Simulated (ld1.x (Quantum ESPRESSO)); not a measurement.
# A TM potential for Te, from input to tests

Task: generate the file, and judge it by its errors in other configurations, its logarithmic derivatives, its ghosts and its cutoff.

The numbers are computed with ld1.x (Quantum ESPRESSO) 7.5 (PBE, scalar-relativistic, spin-unpolarised reference atom).

### Step 1. The atom and the settings

Typed settings, in words:

```json
{
  "element": "tellurium (Te, Z = 52)",
  "type": "norm-conserving Troullier–Martins (Kleinman–Bylander form)",
  "frozen core": "[Kr] 4d10",
  "valence charge": "6",
  "reference configuration": "5s2 5p4",
  "partial waves": "5s (bound): rc 1.35 bohr; 5p (bound): rc 1.80 bohr; 5d channel at 0.1 Ry: rc 1.95 bohr",
  "local potential": "the d channel",
  "core correction": "not asked for"
}
```

The outer shells as boxes (Hund's rule for the drawing; the calculation is spin-unpolarised):

```
[Kr] core
4d [↑↓][↑↓][↑↓][↑↓][↑↓]
5s [↑↓]
5p [↑↓][↑ ][↑ ]
```

An earlier all-electron run gives the scale for the radii.

All-electron outer shells of the reference configuration (PBE, scalar-relativistic, ld1.x):

```tsv
shell	level (eV)	outermost node (bohr)	outermost maximum (bohr)
4p	-114.41	0.38	0.74
4d	-41.65	0.36	0.81
5s	-15.11	0.91	1.80
5p	-5.95	1.00	2.17
```

### Step 2. The generation run

File Te.in:

```
 &input
   title='Te', zed=52., rel=1, dft='PBE', iswitch=3,
   config='[Kr] 4d10 5s2 5p4 5d-2',
   nld=3, rlderiv=2.15, eminld=-3.0, emaxld=5.0, deld=0.02
 /
 &inputp
   pseudotype=2, tm=.true., lloc=2,
   nlcc=.false.,
   file_pseudopw='Te.UPF', file_wfcaegen='ae.wfc', file_wfcncgen='nc.wfc', file_beta='beta', file_chi='chi'
 /
3
5S  1  0   2.00   0.00  1.35  1.35  0.0
5P  2  1   4.00   0.00  1.80  1.80  0.0
5D  3  2  -2.00   0.10  1.95  1.95  0.0
 &test
   configts(1)='5s2 5p4'
 /
```

Started as:

```
$ ld1.x < Te.in > Te.out
```

The output, Te.out (without the banner and most projector matrices):

```text
     Program LD1 v.7.5
     --------------------------- All-electron run ----------------------------

     Te
     scalar relativistic calculation

     atomic number is 52.00
     dft =PBE   lsd =0 sic =0 latt =0  beta=0.20 tr2=1.0E-14
     Exchange-correlation= PBE
                           (   1   4   3   4   0   0   0)
     mesh =1245 r(mesh) =  99.36066 a.u. xmin = -7.00 dx = 0.01250
     1 Ry =  13.60569312 eV, c = 137.03599908

     n l     nl                  e(Ry)          e(Ha)          e(eV)
     1 0     1S 1( 2.00)     -2324.7109     -1162.3555    -31629.3034
     2 0     2S 1( 2.00)      -356.4935      -178.2468     -4850.3414
     2 1     2P 1( 6.00)      -320.0125      -160.0062     -4353.9918
     3 0     3S 1( 2.00)       -70.9437       -35.4718      -965.2379
     3 1     3P 1( 6.00)       -59.0864       -29.5432      -803.9118
     4 0     4S 1( 2.00)       -12.0823        -6.0411      -164.3877
     4 1     4P 1( 6.00)        -8.4089        -4.2045      -114.4091
     3 2     3D 1(10.00)       -41.1631       -20.5816      -560.0531
     4 2     4D 1(10.00)        -3.0615        -1.5307       -41.6533
     5 0     5S 1( 2.00)        -1.1104        -0.5552       -15.1083
     5 1     5P 1( 4.00)        -0.4375        -0.2188        -5.9531

     final scf error:  2.9E-15 reached in  25 iterations

     Etot =  -13588.969734 Ry,   -6794.484867 Ha, -184887.352059 eV

     Ekin =   14238.138353 Ry,    7119.069177 Ha,  193719.741078 eV
     Encl =  -32872.472217 Ry,  -16436.236108 Ha, -447252.769178 eV
     Eh   =    5396.402958 Ry,    2698.201479 Ha,   73421.802621 eV
     Exc  =    -351.038829 Ry,    -175.519414 Ha,   -4776.126579 eV

     normalization and overlap integrals

     s(1S/1S) =  1.000000  <r> =   0.0278  <r2> =    0.0010  r(max) =   0.0178
     s(2S/2S) =  1.000000  <r> =   0.1198  <r2> =    0.0169  r(max) =   0.1014
     s(2P/2P) =  1.000000  <r> =   0.1048  <r2> =    0.0134  r(max) =   0.0810
     s(3S/3S) =  1.000000  <r> =   0.3221  <r2> =    0.1186  r(max) =   0.2934
     s(3P/3P) =  1.000000  <r> =   0.3202  <r2> =    0.1189  r(max) =   0.2861
     s(4S/4S) =  1.000000  <r> =   0.7646  <r2> =    0.6608  r(max) =   0.7038
     s(4P/4P) =  1.000000  <r> =   0.8211  <r2> =    0.7688  r(max) =   0.7399
     s(3D/3D) =  1.000000  <r> =   0.2968  <r2> =    0.1043  r(max) =   0.2372
     s(4D/4D) =  1.000000  <r> =   0.9718  <r2> =    1.1108  r(max) =   0.8076
     s(5S/5S) =  1.000000  <r> =   2.0856  <r2> =    4.9430  r(max) =   1.7972
     s(5P/5P) =  1.000000  <r> =   2.6718  <r2> =    8.2888  r(max) =   2.1679

     ------------------------ End of All-electron run ------------------------

     --------------------- Generating NC pseudopotential ---------------------

      Generating local pot.: lloc=2, matching radius rcloc =   1.9500

      Wfc   5S  rcut= 1.348  Using Troullier-Martins method

      Wfc   5P  rcut= 1.820  Using Troullier-Martins method

     ------------------- End of pseudopotential generation -------------------

     [... the all-electron block is printed once more ...]


     Computing logarithmic derivative in   2.15443
     Computing logarithmic derivative in   2.15443
     Computing the partial wave expansion
     R is outside the sphere for l=    0 j= 0.00
     R is outside the sphere for l=    1 j= 0.00
       no projector for channel:   2

     ---------------------- Testing the pseudopotential ----------------------

     Te
     scalar relativistic calculation

     atomic number is 52.00   valence charge is  6.00
     dft =PBE   lsd =0 sic =0 latt =0  beta=0.20 tr2=1.0E-14
     mesh =1245 r(mesh) =  99.36066 xmin = -7.00 dx = 0.01250

     n l     nl             e AE (Ry)        e PS (Ry)    De AE-PS (Ry)
     1 0     5S   1( 2.00)       -1.11044       -1.11042       -0.00002
     2 1     5P   1( 4.00)       -0.43754       -0.43754       -0.00000

     eps = 3.8E-16  iter =  6

     Etot =  -13588.969734 Ry,   -6794.484867 Ha, -184887.352059 eV
     Etotps =   -16.131552 Ry,      -8.065776 Ha,    -219.480946 eV

     Ekin =       5.156388 Ry,       2.578194 Ha,      70.156234 eV
     Encl =     -28.271603 Ry,     -14.135801 Ha,    -384.654750 eV
     Ehrt =      13.142430 Ry,       6.571215 Ha,     178.811873 eV
     Ecxc =      -3.370931 Ry,      -1.685465 Ha,     -45.863847 eV
     Epseu=      -2.787837 Ry,      -1.393919 Ha,     -37.930457 eV

     ---------------------- End of pseudopotential test ----------------------
```

It took 1.4 s on 1 thread of Neoverse-V1, shared host. (Generation and the later configuration tests together.)

All-electron and pseudo partial waves u(r) = r·R(r), from the program's wave files:

| r (bohr) | 5p AE | 5p PS | 5s AE | 5s PS |
| --- | --- | --- | --- | --- |
| 0.098 | -0.0731 | 0.0030 | -0.1512 | 0.1097 |
| 0.195 | 0.1756 | 0.0117 | 0.2112 | 0.1990 |
| 0.292 | 0.1500 | 0.0258 | 0.2038 | 0.2547 |
| 0.390 | -0.0371 | 0.0451 | -0.0648 | 0.2727 |
| 0.488 | -0.2105 | 0.0687 | -0.3020 | 0.2608 |
| 0.585 | -0.2997 | 0.0958 | -0.3982 | 0.2359 |
| 0.682 | -0.3039 | 0.1259 | -0.3622 | 0.2140 |
| 0.780 | -0.2437 | 0.1592 | -0.2362 | 0.2058 |
| 0.878 | -0.1447 | 0.1952 | -0.0660 | 0.2190 |
| 0.975 | -0.0292 | 0.2338 | 0.1125 | 0.2598 |
| 1.072 | 0.0892 | 0.2760 | 0.2804 | 0.3336 |
| 1.170 | 0.2030 | 0.3227 | 0.4280 | 0.4376 |
| 1.268 | 0.3057 | 0.3736 | 0.5492 | 0.5494 |
| 1.365 | 0.3943 | 0.4271 | 0.6424 | 0.6424 |
| 1.463 | 0.4699 | 0.4822 | 0.7114 | 0.7114 |
| 1.560 | 0.5313 | 0.5345 | 0.7577 | 0.7577 |
| 1.658 | 0.5808 | 0.5812 | 0.7854 | 0.7854 |
| 1.755 | 0.6186 | 0.6186 | 0.7972 | 0.7972 |
| 1.852 | 0.6462 | 0.6462 | 0.7962 | 0.7962 |
| 1.950 | 0.6652 | 0.6652 | 0.7847 | 0.7847 |
| 2.047 | 0.6763 | 0.6763 | 0.7654 | 0.7654 |
| 2.145 | 0.6808 | 0.6808 | 0.7397 | 0.7397 |
| 2.242 | 0.6796 | 0.6796 | 0.7098 | 0.7098 |
| 2.340 | 0.6737 | 0.6737 | 0.6764 | 0.6764 |
| 2.438 | 0.6638 | 0.6638 | 0.6411 | 0.6411 |
| 2.535 | 0.6508 | 0.6508 | 0.6051 | 0.6051 |

### Step 3. Testing the new file in other configurations

File Te.test.in:

```
 &input
   title='Te', zed=52., rel=1, dft='PBE', iswitch=2,
   config='[Kr] 4d10 5s2 5p4 5d-2'
 /
 &test
   file_pseudo='Te.UPF', nconf=8,
   configts(1)='5s2 5p4',
   configts(2)='5s2 5p3',
   configts(3)='5s2 5p2',
   configts(4)='5s2 5p1',
   configts(5)='5s1 5p4',
   configts(6)='5s2 5p4.3',
   configts(7)='5s1 5p5',
   configts(8)='5s2 5p0'
 /
```

Started as:

```
$ ld1.x < Te.test.in > Te.test.out
```

Te.test.out, the pseudopotential blocks:

```text
     ---------------------- Testing the pseudopotential ----------------------

     Te
     scalar relativistic calculation

     atomic number is 52.00   valence charge is  6.00
     dft =PBE   lsd =0 sic =0 latt =0  beta=0.20 tr2=1.0E-14
     mesh =1245 r(mesh) =  99.36066 xmin = -7.00 dx = 0.01250

     n l     nl             e AE (Ry)        e PS (Ry)    De AE-PS (Ry)
     1 0     5S   1( 2.00)       -1.11044       -1.11042       -0.00002
     2 1     5P   1( 4.00)       -0.43754       -0.43754       -0.00000

     eps = 2.4E-17  iter =  6

     Etot =  -13588.969734 Ry,   -6794.484867 Ha, -184887.352059 eV
     Etotps =   -16.131552 Ry,      -8.065776 Ha,    -219.480947 eV

     Ekin =       5.156388 Ry,       2.578194 Ha,      70.156233 eV
     Encl =     -28.271603 Ry,     -14.135801 Ha,    -384.654750 eV
     Ehrt =      13.142430 Ry,       6.571215 Ha,     178.811874 eV
     Ecxc =      -3.370931 Ry,      -1.685465 Ha,     -45.863847 eV
     Epseu=      -2.787837 Ry,      -1.393919 Ha,     -37.930457 eV

     ---------------------- End of pseudopotential test ----------------------

     ---------------------- Testing the pseudopotential ----------------------

     Te
     [...]
     n l     nl             e AE (Ry)        e PS (Ry)    De AE-PS (Ry)
     1 0     5S   1( 2.00)       -1.72300       -1.72445        0.00145
     2 1     5P   1( 3.00)       -1.00564       -1.00653        0.00088

     eps = 1.7E-15  iter = 11

     Etot =  -13588.254684 Ry,   -6794.127342 Ha, -184877.623306 eV
     Etotps =   -15.415956 Ry,      -7.707978 Ha,    -209.744767 eV
     dEtot_ae =       0.715050 Ry
     dEtot_ps =       0.715596 Ry,   Delta E=      -0.000546 Ry

     [...]
     ---------------------- End of pseudopotential test ----------------------

     ---------------------- Testing the pseudopotential ----------------------

     Te
     [...]
     n l     nl             e AE (Ry)        e PS (Ry)    De AE-PS (Ry)
     1 0     5S   1( 2.00)       -2.40445       -2.40827        0.00382
     2 1     5P   1( 2.00)       -1.63930       -1.64160        0.00230

     eps = 7.6E-15  iter = 12

     Etot =  -13586.937253 Ry,   -6793.468626 Ha, -184859.698745 eV
     Etotps =   -14.096586 Ry,      -7.048293 Ha,    -191.793824 eV
     dEtot_ae =       2.032481 Ry
     dEtot_ps =       2.034966 Ry,   Delta E=      -0.002485 Ry

     [...]
     ---------------------- End of pseudopotential test ----------------------

     ---------------------- Testing the pseudopotential ----------------------

     Te
     [...]
     n l     nl             e AE (Ry)        e PS (Ry)    De AE-PS (Ry)
     1 0     5S   1( 2.00)       -3.13782       -3.14304        0.00522  !
     2 1     5P   1( 1.00)       -2.32305       -2.32522        0.00217

     eps = 6.9E-15  iter = 19

     Etot =  -13584.960316 Ry,   -6792.480158 Ha, -184832.801151 eV
     Etotps =   -12.116578 Ry,      -6.058289 Ha,    -164.854446 eV
     dEtot_ae =       4.009418 Ry
     dEtot_ps =       4.014974 Ry,   Delta E=      -0.005556 Ry

     [...]
     ---------------------- End of pseudopotential test ----------------------

     ---------------------- Testing the pseudopotential ----------------------

     Te
     [...]
     n l     nl             e AE (Ry)        e PS (Ry)    De AE-PS (Ry)
     1 0     5S   1( 1.00)       -1.78038       -1.77782       -0.00256
     2 1     5P   1( 4.00)       -1.05093       -1.05233        0.00140

     eps = 5.2E-15  iter = 17

     Etot =  -13587.531278 Ry,   -6793.765639 Ha, -184867.780870 eV
     Etotps =   -14.693805 Ry,      -7.346902 Ha,    -199.919396 eV
     dEtot_ae =       1.438456 Ry
     dEtot_ps =       1.437747 Ry,   Delta E=       0.000708 Ry

     [...]
     ---------------------- End of pseudopotential test ----------------------

     ---------------------- Testing the pseudopotential ----------------------

     Te
     [...]
     n l     nl             e AE (Ry)        e PS (Ry)    De AE-PS (Ry)
     1 0     5S   1( 2.00)       -0.94445       -0.94423       -0.00022
     2 1     5P   1( 4.30)       -0.28375       -0.28365       -0.00010

     eps = 9.0E-15  iter =  8

     Etot =  -13589.077671 Ry,   -6794.538835 Ha, -184888.820609 eV
     Etotps =   -16.239504 Ry,      -8.119752 Ha,    -220.949702 eV
     dEtot_ae =      -0.107936 Ry
     dEtot_ps =      -0.107952 Ry,   Delta E=       0.000015 Ry

     [...]
     ---------------------- End of pseudopotential test ----------------------

     ---------------------- Testing the pseudopotential ----------------------

     Te
     [...]
     n l     nl             e AE (Ry)        e PS (Ry)    De AE-PS (Ry)
     1 0     5S   1( 1.00)       -1.16552       -1.16165       -0.00387
     2 1     5P   1( 5.00)       -0.47804       -0.47830        0.00026

     eps = 5.2E-15  iter = 17

     Etot =  -13588.289507 Ry,   -6794.144754 Ha, -184878.097105 eV
     Etotps =   -15.452972 Ry,      -7.726486 Ha,    -210.248398 eV
     dEtot_ae =       0.680227 Ry
     dEtot_ps =       0.678580 Ry,   Delta E=       0.001647 Ry

     [...]
     ---------------------- End of pseudopotential test ----------------------

     ---------------------- Testing the pseudopotential ----------------------

     Te
     [...]
     n l     nl             e AE (Ry)        e PS (Ry)    De AE-PS (Ry)
     1 0     5S   1( 2.00)       -3.91293       -3.91195       -0.00098
     2 1     5P   1( 0.00)       -3.04765       -3.04066       -0.00699  !

     eps = 8.9E-15  iter = 18

     Etot =  -13582.278844 Ry,   -6791.139422 Ha, -184796.317860 eV
     Etotps =    -9.435428 Ry,      -4.717714 Ha,    -128.375539 eV
     dEtot_ae =       6.690890 Ry
     dEtot_ps =       6.696124 Ry,   Delta E=      -0.005234 Ry

     [...]
     ---------------------- End of pseudopotential test ----------------------
```

Excitation and ionisation energies from 5s2 5p4, with the error of the potential.

```tsv
valence configuration	charge	ΔE all-electron (eV)	error AE − PS (meV)
5s2 5p3	+1	9.729	-7.4
5s2 5p2	+2	27.653	-34
5s2 5p1	+3	54.551	-76
5s1 5p4	+1	19.571	+9.6
5s2 5p4.3	-0.3	-1.469	+0.2
5s1 5p5	0	9.255	+22
5s2 5p0	+4	91.034	-71
```

### Step 4. Scattering by logarithmic derivatives

Taken from the files of the generation run. The phase is arctan(r·u′/u) with u = r·R, unwrapped, with energies in Ry. A pole is an energy at which the radial function vanishes at the test radius. The pseudo phase is shifted by a multiple of π to meet the all-electron one at the reference energy. Levels narrower than the energy grid can be missing from the poles. The last column is the largest difference on the grid between −1 and +1 Ry.

| channel | radius (bohr) | reference (Ry) | poles AE | poles PS | window around the reference with phases within 0.05 rad (Ry) | largest difference near zero (rad) |
| --- | --- | --- | --- | --- | --- | --- |
| s | 2.15 | -1.11 | 1.48 | 0.65, 2.11 | below 0.6 | 2.720 |
| p | 2.15 | -0.44 | 3.22 | 3.37 | the whole range | 0.004 |
| d | 2.15 | 0.10 | -2.92 | 1.42 | -1.9 to 0.6 | 0.171 |

Phases (rad) along the scan:

| E (Ry) | s AE | s PS | p AE | p PS |
| --- | --- | --- | --- | --- |
| -3.00 | 1.101 | 1.107 | 1.226 | 1.226 |
| -2.52 | 0.966 | 0.972 | 1.175 | 1.176 |
| -2.04 | 0.691 | 0.697 | 1.100 | 1.101 |
| -1.56 | 0.068 | 0.071 | 0.979 | 0.980 |
| -1.08 | -0.734 | -0.734 | 0.754 | 0.755 |
| -0.60 | -1.149 | -1.149 | 0.290 | 0.291 |
| -0.12 | -1.339 | -1.341 | -0.441 | -0.441 |
| 0.36 | -1.442 | -1.460 | -0.963 | -0.961 |
| 0.84 | -1.509 | -4.230 | -1.218 | -1.214 |
| 1.32 | -1.557 | -4.643 | -1.353 | -1.349 |
| 1.80 | -1.595 | -4.691 | -1.437 | -1.431 |
| 2.28 | -1.628 | -4.723 | -1.494 | -1.488 |
| 2.76 | -1.658 | -4.748 | -1.537 | -1.529 |
| 3.24 | -1.688 | -4.770 | -1.572 | -1.563 |
| 3.72 | -1.719 | -4.789 | -1.602 | -1.591 |
| 4.20 | -1.754 | -4.808 | -1.629 | -1.616 |
| 4.68 | -1.796 | -4.826 | -1.656 | -1.640 |

### Step 5. Cutoff and ghost test in a Bessel basis

This step uses the generator's waves and projectors in a separate script. Basis: spherical Bessel functions vanishing at 20 bohr, q² up to the cutoff; potential fixed at the reference.

All-electron valence levels (Ry): 5s -1.1104, 5p -0.4375. The lowest levels of each channel (Ry) by cutoff; the last column sums, over occupied levels, occupation times the distance from the level at 400 Ry. A positive value at high cutoff is not a bound level.

| cutoff (Ry) | s #1 | s #2 | p #1 | p #2 | d #1 | f #1 | Σ f·Δε (mRy) |
| --- | --- | --- | --- | --- | --- | --- | --- |
| 8 | -46.8352 | -1.0298 | -0.4290 | 0.0249 | 0.0573 | 0.1128 | 197.8 |
| 15 | -81.9907 | -1.0380 | -4.1543 | -0.4302 | 0.0572 | 0.1128 | 176.8 |
| 25 | -87.3258 | -1.0599 | -12.7529 | -0.4354 | 0.0570 | 0.1128 | 112.2 |
| 35 | -88.3876 | -1.0891 | -15.2077 | -0.4375 | 0.0568 | 0.1128 | 45.1 |
| 50 | -88.8414 | -1.1060 | -15.9402 | -0.4377 | 0.0565 | 0.1128 | 10.8 |
| 60 | -89.5472 | -1.1061 | -16.1478 | -0.4378 | 0.0565 | 0.1128 | 9.9 |
| 70 | -89.9341 | -1.1067 | -16.2566 | -0.4379 | 0.0564 | 0.1128 | 8.5 |
| 100 | -90.1606 | -1.1075 | -16.2877 | -0.4379 | 0.0563 | 0.1128 | 6.8 |
| 120 | -90.3399 | -1.1092 | -16.2932 | -0.4379 | 0.0563 | 0.1128 | 3.3 |
| 180 | -90.3898 | -1.1103 | -16.2938 | -0.4379 | 0.0563 | 0.1128 | 1.1 |
| 200 | -90.4203 | -1.1107 | -16.2943 | -0.4379 | 0.0563 | 0.1128 | 0.4 |
| 260 | -90.4370 | -1.1108 | -16.2944 | -0.4379 | 0.0563 | 0.1128 | 0.2 |
| 400 | -90.4527 | -1.1109 | -16.2945 | -0.4379 | 0.0563 | 0.1128 | 0.0 |

The sum stays within 10 mRy from 60 Ry and within 1 mRy from 200 Ry. The sum leaves out empty levels, which can need more. Ghost test: ghost states, bound below the all-electron valence or empty levels of the same l: s at -1230.7 eV, p at -221.7 eV.

### Step 6. Summary of results

| quantity | value |
| --- | --- |
| cutoffs for 10 and 1 mRy, occupied levels | 60 Ry and 200 Ry |
| bound ghosts | s at -1230.67 eV, p at -221.70 eV |
| largest test error (AE − PS) | -76 meV, for 5s2 5p1 |
| largest phase difference near zero energy, channels read | 2.720 rad |

It has a bound ghost (s, p), a state that the atom doesn't have, and that rules the file out. The worst unpolarised test, 5s2 5p1, is off by 76 meV on 54.6 eV; by total energies transferability rates as fair. That test lies far up in energy; among those under 40 eV, nearer to bonding, the largest error is 34 meV. By its cutoff, 60 Ry for the looser tolerance, it is of middling hardness. The tighter tolerance needs 200 Ry, and converged work needs a cutoff nearer that. The slowest occupied level is 5s: taken alone it needs 180 Ry to come within 1 mRy, against 35 Ry for 5p. Of the channels read, s scatters worst near zero energy, by up to 2.72 rad. The pseudo curves have a pole with no partner nearby in the atom's: s at 0.65 Ry. At positive energy that is a spurious or a displaced resonance. These are tests on the free atom; a crystal test is still owed.
